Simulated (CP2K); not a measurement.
# PM6 run of SiNH4O2 (SMILES N[Si](O)O), part 2 of 2

CP2K 2026.2.

## Step 3: The distorted shape, same level

calc.inp

```
&GLOBAL
    PROJECT calc
    RUN_TYPE ENERGY
    PRINT_LEVEL MEDIUM
&END GLOBAL

&FORCE_EVAL
    METHOD QUICKSTEP
    &DFT
        MULTIPLICITY 2
        UNRESTRICTED_KOHN_SHAM T
        ! Quickstep
        &QS
            METHOD PM6
            EPS_DEFAULT 1.0E-10
            &SE
                &COULOMB
                    CUTOFF [angstrom] 50
                    RC_RANGE [angstrom] 0
                &END COULOMB
                &EXCHANGE
                    CUTOFF [angstrom] 50
                    RC_RANGE [angstrom] 0
                &END EXCHANGE
            &END SE
        &END QS
        &POISSON
            PERIODIC NONE
            POISSON_SOLVER ANALYTIC
        &END POISSON
        &SCF
            SCF_GUESS ATOMIC
            EPS_SCF 1.0E-07
            MAX_SCF 80
            ADDED_MOS 2
            &DIAGONALIZATION
                ALGORITHM STANDARD
            &END DIAGONALIZATION
            &MIXING
                METHOD DIRECT_P_MIXING
                ALPHA 0.4
            &END MIXING
        &END SCF
        &PRINT
            &MOMENTS
                PERIODIC F
                REFERENCE COM
                MAX_MOMENT 1
            &END MOMENTS
            &MO ON
                ENERGIES T
                OCCUPATION_NUMBERS T
                NDIGITS 6
                &EACH
                    QS_SCF 0
                &END EACH
                ADD_LAST NUMERIC
            &END MO
            &HIRSHFELD OFF
            &END HIRSHFELD
        &END PRINT
    &END DFT
    &SUBSYS
        ! box in angstrom
        &CELL
            ABC 13.9 14.3 10.7
            PERIODIC NONE
        &END CELL
        &COORD
            UNIT bohr
            N     -0.6617708     2.3374911     0.2496687
            Si     0.4607266    -0.5171292    -0.7052099
            O      3.3814873    -0.6016000     0.3881857
            O     -1.5282102    -2.5790094     0.5304820
            H      0.4138614     3.9002946     0.1283483
            H     -2.8035977     2.7729841     0.2088147
            H      4.5328974    -1.6592797    -0.5254969
            H     -1.6659712    -4.1593874    -0.3427604
        &END COORD
        &TOPOLOGY
            &CENTER_COORDINATES
            &END CENTER_COORDINATES
        &END TOPOLOGY
    &END SUBSYS
&END FORCE_EVAL
```

On the command line:

```console
$ OMP_NUM_THREADS=1 cp2k.psmp calc.inp > calc.out
```

Output:

```text
CP2K| version string:                                       CP2K version 2026.2
 CP2K| Input file name                                                  calc.inp

 GLOBAL| Basis set file name                                           BASIS_SET
 GLOBAL| Potential file name                                           POTENTIAL
 GLOBAL| Coordinate file name                                      __STD_INPUT__
 GLOBAL| Method name                                                        CP2K
 GLOBAL| Project name                                                       calc
 GLOBAL| Run type                                                         ENERGY
 GLOBAL| FFT library                                                       FFTW3
 GLOBAL| Diagonalization library                                       ScaLAPACK
 GLOBAL| Global print level                                               MEDIUM
 GLOBAL| Total number of message passing processes                             1
 GLOBAL| Number of threads for this process                                    1
 GLOBAL| CPU model name                                            AMD EPYC 7571

 CELL| Volume [angstrom^3]:                                          2126.839000
 CELL| Vector a [angstrom]:      13.900     0.000     0.000   |a| =    13.900000
 CELL| Vector b [angstrom]:       0.000    14.300     0.000   |b| =    14.300000
 CELL| Vector c [angstrom]:       0.000     0.000    10.700   |c| =    10.700000
 CELL| Angle (b,c), alpha [degree]:                                    90.000000
 CELL| Angle (a,c), beta  [degree]:                                    90.000000
 CELL| Angle (a,b), gamma [degree]:                                    90.000000
 CELL| Numerically orthorhombic:                                             YES
 CELL| Periodicity                                                          NONE

 GENERATE|  Preliminary Number of Bonds generated:                             0
 GENERATE|  Achieved consistency in connectivity generation.

                                   2008 - 2015

 SEMIEMPIRICAL|                             Coulomb Integral cutoff/taper values
 SEMIEMPIRICAL| Cutoff [a.u.]                                             94.486
 SEMIEMPIRICAL| Taper  [a.u.]                                             94.486
 SEMIEMPIRICAL| Range  [a.u.]                                              0.000

 SEMIEMPIRICAL|                            Exchange Integral cutoff/taper values
 SEMIEMPIRICAL| Cutoff [a.u.]                                             94.486
 SEMIEMPIRICAL| Taper  [a.u.]                                             94.486
 SEMIEMPIRICAL| Range  [a.u.]                                              0.000

 ATOMIC KIND INFORMATION

  1. Atomic kind: N                                     Number of atoms:       1

     Orbital Basis Set                                           Nitrogen_STO-6G

       Number of orbital shell sets:                                           2
       Number of orbital shells:                                               2
       Number of primitive Cartesian functions:                               12
       Number of Cartesian basis functions:                                    4
       Number of spherical basis functions:                                    4
       Norm type:                                                              2

     AE Potential information for                                       Nitrogen
       Gaussian exponent of the core charge distribution:               3.555556
       Electronic configuration (s p d ...):                       2   3   0   0

  2. Atomic kind: Si                                    Number of atoms:       1

     Orbital Basis Set                                            Silicon_STO-6G

       Number of orbital shell sets:                                           3
       Number of orbital shells:                                               3
       Number of primitive Cartesian functions:                               18
       Number of Cartesian basis functions:                                   10
       Number of spherical basis functions:                                    9
       Norm type:                                                              2

     AE Potential information for                                        Silicon
       Gaussian exponent of the core charge distribution:               1.623245
       Electronic configuration (s p d ...):                       2   2   0   0

  3. Atomic kind: O                                     Number of atoms:       2

     Orbital Basis Set                                             Oxygen_STO-6G

       Number of orbital shell sets:                                           2
       Number of orbital shells:                                               2
       Number of primitive Cartesian functions:                               12
       Number of Cartesian basis functions:                                    4
       Number of spherical basis functions:                                    4
       Norm type:                                                              2

     AE Potential information for                                         Oxygen
       Gaussian exponent of the core charge distribution:               3.753049
       Electronic configuration (s p d ...):                       2   4   0   0

  4. Atomic kind: H                                     Number of atoms:       4

     Orbital Basis Set                                           Hydrogen_STO-6G

       Number of orbital shell sets:                                           1
       Number of orbital shells:                                               1
       Number of primitive Cartesian functions:                                6
       Number of Cartesian basis functions:                                    1
       Number of spherical basis functions:                                    1
       Norm type:                                                              2

     AE Potential information for                                       Hydrogen
       Gaussian exponent of the core charge distribution:              12.500000
       Electronic configuration (s p d ...):                       1   0   0   0

 MOLECULE KIND INFORMATION

 All atoms are their own molecule, skipping detailed information

 TOTAL NUMBERS AND MAXIMUM NUMBERS

  Total number of            - Atomic kinds:                                   4
                             - Atoms:                                          8
                             - Shell sets:                                    13
                             - Shells:                                        13
                             - Primitive Cartesian functions:                 78
                             - Cartesian basis functions:                     26
                             - Spherical basis functions:                     25

  Maximum angular momentum of the orbital basis functions:                     2

 MODULE QUICKSTEP: ATOMIC COORDINATES IN ANGSTROM

   Atom Kind Element         X             Y             Z       Z(eff)     Mass
      1    1 N     7      6.142253      8.455500      5.528350   5.0000  14.0067
      2    2 Si   14      6.736253      6.944900      5.023050   4.0000  28.0855
      3    3 O     8      8.281853      6.900200      5.601650   6.0000  15.9994
      4    3 O     8      5.683753      5.853800      5.676950   6.0000  15.9994
      5    4 H     1      6.711453      9.282500      5.464150   1.0000   1.0079
      6    4 H     1      5.008847      8.685953      5.506731   1.0000   1.0079
      7    4 H     1      8.891153      6.340500      5.118150   1.0000   1.0079
      8    4 H     1      5.610853      5.017500      5.214850   1.0000   1.0079

 SCF PARAMETERS         Density guess:                                    ATOMIC
                        --------------------------------------------------------
                        max_scf:                                              80
                        max_scf_history:                                       0
                        max_diis:                                              4
                        --------------------------------------------------------
                        eps_scf:                                        1.00E-07
                        eps_scf_history:                                0.00E+00
                        eps_diis:                                       1.00E-01
                        eps_eigval:                                     1.00E-05
                        --------------------------------------------------------
                        level_shift [a.u.]:                             0.000000
                        added MOs                                         2    2
                        --------------------------------------------------------
                        Mixing method:                           DIRECT_P_MIXING
                        --------------------------------------------------------
                        No outer SCF

 PW_GRID| Information for grid number                                          1
 PW_GRID| Cutoff [a.u.]                                                      1.0
 PW_GRID| spherical cutoff:                                                   NO
 PW_GRID|   Bounds   1             -6       5                Points:          12
 PW_GRID|   Bounds   2             -7       7                Points:          15
 PW_GRID|   Bounds   3             -4       4                Points:           9
 PW_GRID| Volume element (a.u.^3)   8.860         Volume (a.u.^3)     14352.6212
 PW_GRID| Grid span                                                    FULLSPACE

 POISSON| Solver                                                        ANALYTIC
 POISSON| Periodicity                                                       NONE

 Extrapolation method: initial_guess

 Spin 1

 Number of electrons:                                                         13
 Number of occupied orbitals:                                                 13
 Number of molecular orbitals:                                                15

 Spin 2

 Number of electrons:                                                         12
 Number of occupied orbitals:                                                 12
 Number of molecular orbitals:                                                14

 Number of orbital functions:                                                 25
 Number of independent orbital functions:                                     25

 SCF WAVEFUNCTION OPTIMIZATION

  Step     Update method      Time    Convergence         Total energy    Change
  ------------------------------------------------------------------------------
     1 P_Mix/Diag. 0.40E+00    0.0     0.44720044       -26.9852241140 -2.70E+01
     2 P_Mix/Diag. 0.40E+00    0.0     0.24233832       -28.9545220570 -1.97E+00
     3 P_Mix/Diag. 0.40E+00    0.0     0.14839918       -30.3231943041 -1.37E+00
     4 P_Mix/Diag. 0.40E+00    0.0     0.09184786       -31.2254092817 -9.02E-01
     5 DIIS/Diag.  0.79E-02    0.0     0.14316269       -31.8015883581 -5.76E-01
     6 P_Mix/Diag. 0.40E+00    0.0     0.01765221       -32.7425572324 -9.41E-01
     7 DIIS/Diag.  0.16E-02    0.0     0.02116186       -32.7428815407 -3.24E-04
     8 DIIS/Diag.  0.34E-02    0.0     0.00572800       -32.7439747000 -1.09E-03
     9 DIIS/Diag.  0.37E-02    0.0     0.00395178       -32.7437467770  2.28E-04
    10 DIIS/Diag.  0.35E-02    0.0     0.00781865       -32.7438537891 -1.07E-04
    11 DIIS/Diag.  0.42E-02    0.0     0.04812323       -32.7435014156  3.52E-04
    12 DIIS/Diag.  0.15E-03    0.0     0.00056026       -32.7446445609 -1.14E-03
    13 DIIS/Diag.  0.61E-04    0.0     0.00032506       -32.7446457088 -1.15E-06
    14 DIIS/Diag.  0.33E-04    0.0     0.00020247       -32.7446460079 -2.99E-07
    15 DIIS/Diag.  0.11E-04    0.0     0.00006625       -32.7446461028 -9.49E-08
    16 DIIS/Diag.  0.51E-05    0.0     0.00004341       -32.7446461129 -1.01E-08
    17 DIIS/Diag.  0.20E-05    0.0     0.00002735       -32.7446461149 -2.02E-09
    18 DIIS/Diag.  0.55E-06    0.0     0.00000571       -32.7446461154 -4.66E-10
    19 DIIS/Diag.  0.27E-06    0.0     0.00000050       -32.7446461154 -3.25E-11
    20 DIIS/Diag.  0.24E-06    0.0     0.00000090       -32.7446461154 -2.33E-12
    21 DIIS/Diag.  0.15E-06    0.0     0.00000051       -32.7446461154 -3.17E-12
    22 DIIS/Diag.  0.16E-06    0.0     0.00000062       -32.7446461154 -3.34E-13
    23 DIIS/Diag.  0.14E-06    0.0     0.00000023       -32.7446461154  2.34E-13
    24 DIIS/Diag.  0.13E-06    0.0     0.00000019       -32.7446461154 -5.68E-13
    25 DIIS/Diag.  0.11E-06    0.0     0.00000008       -32.7446461154 -3.91E-13

  *** SCF run converged in    25 steps ***

  Core-core repulsion energy [eV]:                           1392.97205242714881
  Core Hamiltonian energy [eV]:                             -1501.26081023449501
  Two-electron integral energy [eV]:                        -1565.47675377357109
  Electronic energy [eV]:                                   -2283.99918712128056

  Total energy [eV]:                                         -891.02713469413175

  Atomic reference energy [eV]:                               886.42522875674422
  Heat of formation [kcal/mol]:                              -106.12248039508893

 MO| ALPHA EIGENVALUES AND OCCUPATION NUMBERS
 MO|
 MO|  Index      Eigenvalue [a.u.]        Eigenvalue [eV]             Occupation
 MO|      1              -1.107837             -30.145783               1.000000
 MO|      2              -1.094229             -29.775473               1.000000
 MO|      3              -1.079566             -29.376474               1.000000
 MO|      4              -0.694239             -18.891196               1.000000
 MO|      5              -0.657460             -17.890393               1.000000
 MO|      6              -0.586166             -15.950389               1.000000
 MO|      7              -0.555846             -15.125327               1.000000
 MO|      8              -0.503694             -13.706216               1.000000
 MO|      9              -0.496084             -13.499121               1.000000
 MO|     10              -0.480852             -13.084638               1.000000
 MO|     11              -0.448360             -12.200497               1.000000
 MO|     12              -0.371074             -10.097443               1.000000
 MO|     13              -0.265805              -7.232920               1.000000
 MO|     14               0.015890               0.432387               0.000000
 MO|     15               0.025596               0.696509               0.000000
 MO| Sum:                                                              13.000000
 MO| E(Fermi):           -0.265805 a.u.         -7.232920 eV
 MO| Band gap:            0.281695 a.u.          7.665307 eV

 MO| BETA EIGENVALUES AND OCCUPATION NUMBERS
 MO|
 MO|  Index      Eigenvalue [a.u.]        Eigenvalue [eV]             Occupation
 MO|      1              -1.095655             -29.814292               1.000000
 MO|      2              -1.082467             -29.455416               1.000000
 MO|      3              -1.073463             -29.210408               1.000000
 MO|      4              -0.690444             -18.787930               1.000000
 MO|      5              -0.652792             -17.763373               1.000000
 MO|      6              -0.582084             -15.839315               1.000000
 MO|      7              -0.546236             -14.863849               1.000000
 MO|      8              -0.494271             -13.449786               1.000000
 MO|      9              -0.489153             -13.310524               1.000000
 MO|     10              -0.468748             -12.755278               1.000000
 MO|     11              -0.444251             -12.088680               1.000000
 MO|     12              -0.364962              -9.931134               1.000000
 MO|     13              -0.041477              -1.128639               0.000000
 MO|     14               0.028294               0.769915               0.000000
 MO| Sum:                                                              12.000000
 MO| E(Fermi):           -0.364962 a.u.         -9.931134 eV
 MO| Band gap:            0.323486 a.u.          8.802495 eV

 POPULATION ANALYSIS

 # Atom  Element  Kind  Atomic population (alpha,beta)   Net charge  Spin moment
      1     N        1           2.799325     2.721701    -0.521026     0.077624
      2     Si       2           2.226231     1.460205     0.313564     0.766026
      3     O        3           3.284686     3.213811    -0.498497     0.070875
      4     O        3           3.285443     3.214064    -0.499507     0.071379
      5     H        4           0.381141     0.374122     0.244736     0.007019
      6     H        4           0.368322     0.358342     0.273336     0.009980
      7     H        4           0.327378     0.328780     0.343842    -0.001403
      8     H        4           0.327474     0.328974     0.343551    -0.001500
 # Total charge and spin        13.000000    12.000000     0.000000

 SE_DIPOLE| Dipole type                                             non-periodic
 SE_DIPOLE| Moment [a.u.]           0.05080290       0.14551715       1.00022317
 SE_DIPOLE| Moment [Debye]          0.12912808       0.36986766       2.54231348
 SE_DIPOLE| Derivative [a.u.]       0.00000000       0.00000000       0.00000000

 ENERGY| Total FORCE_EVAL ( QS ) energy [hartree]            -32.744646115432609

 MEMORY| Estimated peak process memory [MiB]                                 207

 -------------------------------------------------------------------------------
 ----                             MULTIGRID INFO                            ----
 -------------------------------------------------------------------------------
 total grid count     :          2352              cutoff [a.u.]            1.00

 -------------------------------------------------------------------------------
 -                                                                             -
 -                                T I M I N G                                  -
 -                                                                             -
 -------------------------------------------------------------------------------
 SUBROUTINE                       CALLS  ASD         SELF TIME        TOTAL TIME
                                MAXIMUM       AVERAGE  MAXIMUM  AVERAGE  MAXIMUM
 CP2K                                 1  1.0    0.011    0.011    0.298    0.298
 qs_energies                          1  2.0    0.000    0.000    0.268    0.268
 scf_env_do_scf                       1  3.0    0.000    0.000    0.262    0.262
 scf_env_do_scf_inner_loop           25  4.0    0.005    0.005    0.262    0.262
 qs_scf_new_mos                      25  5.0    0.002    0.002    0.198    0.198
 calculate_dm_sparse                 50  6.0    0.001    0.001    0.115    0.115
 cp_dbcsr_plus_fm_fm_t               50  7.0    0.003    0.003    0.113    0.113
 dbcsr_multiply_generic              50  8.0    0.004    0.004    0.080    0.080
 qs_ks_update_qs_env                 25  5.0    0.000    0.000    0.049    0.049
 rebuild_ks_matrix                   25  6.0    0.000    0.000    0.046    0.046
 build_se_fock_matrix                25  7.0    0.001    0.001    0.046    0.046
 make_m2s                           100  9.0    0.002    0.002    0.041    0.041
 dbcsr_complete_redistribute        150  8.3    0.013    0.013    0.035    0.035
 build_fock_matrix_coulomb           25  8.0    0.008    0.008    0.034    0.034
 eigensolver_simple                  50  6.0    0.005    0.005    0.033    0.033
 -------------------------------------------------------------------------------

 -------------------------------------------------------------------------------
```

It took 2.2 s on 1 thread of AMD EPYC, shared host; peak memory 0.2 GiB.

## Step 4: Results

What follows sums up all 2 parts.

Level: PM6.

| quantity | value |
| --- | --- |
| first shape: total energy | -32.75391 Eh |
| first shape: dipole moment | 2.59 D |
| first shape: HOMO energy (highest over α and β) | -7.28 eV |
| first shape: LUMO energy (lowest over α and β) | -1.16 eV |
| first shape: heat of formation | -111.9 kcal/mol |
| distorted shape: total energy | -32.74465 Eh |
| distorted shape: dipole moment | 2.57 D |
| distorted shape: HOMO energy (highest over α and β) | -7.23 eV |
| distorted shape: LUMO energy (lowest over α and β) | -1.13 eV |
| distorted shape: heat of formation | -106.1 kcal/mol |
| energy change with the N1–H6 bond stretched from 1.006 to 1.157 Å | 0.252 eV |

What this shows: With the N1–H6 bond stretched from 1.006 to 1.157 Å the energy rises by 0.25 eV (24.3 kJ/mol). The first shape isn't relaxed at this level, so the change isn't measured from a minimum.
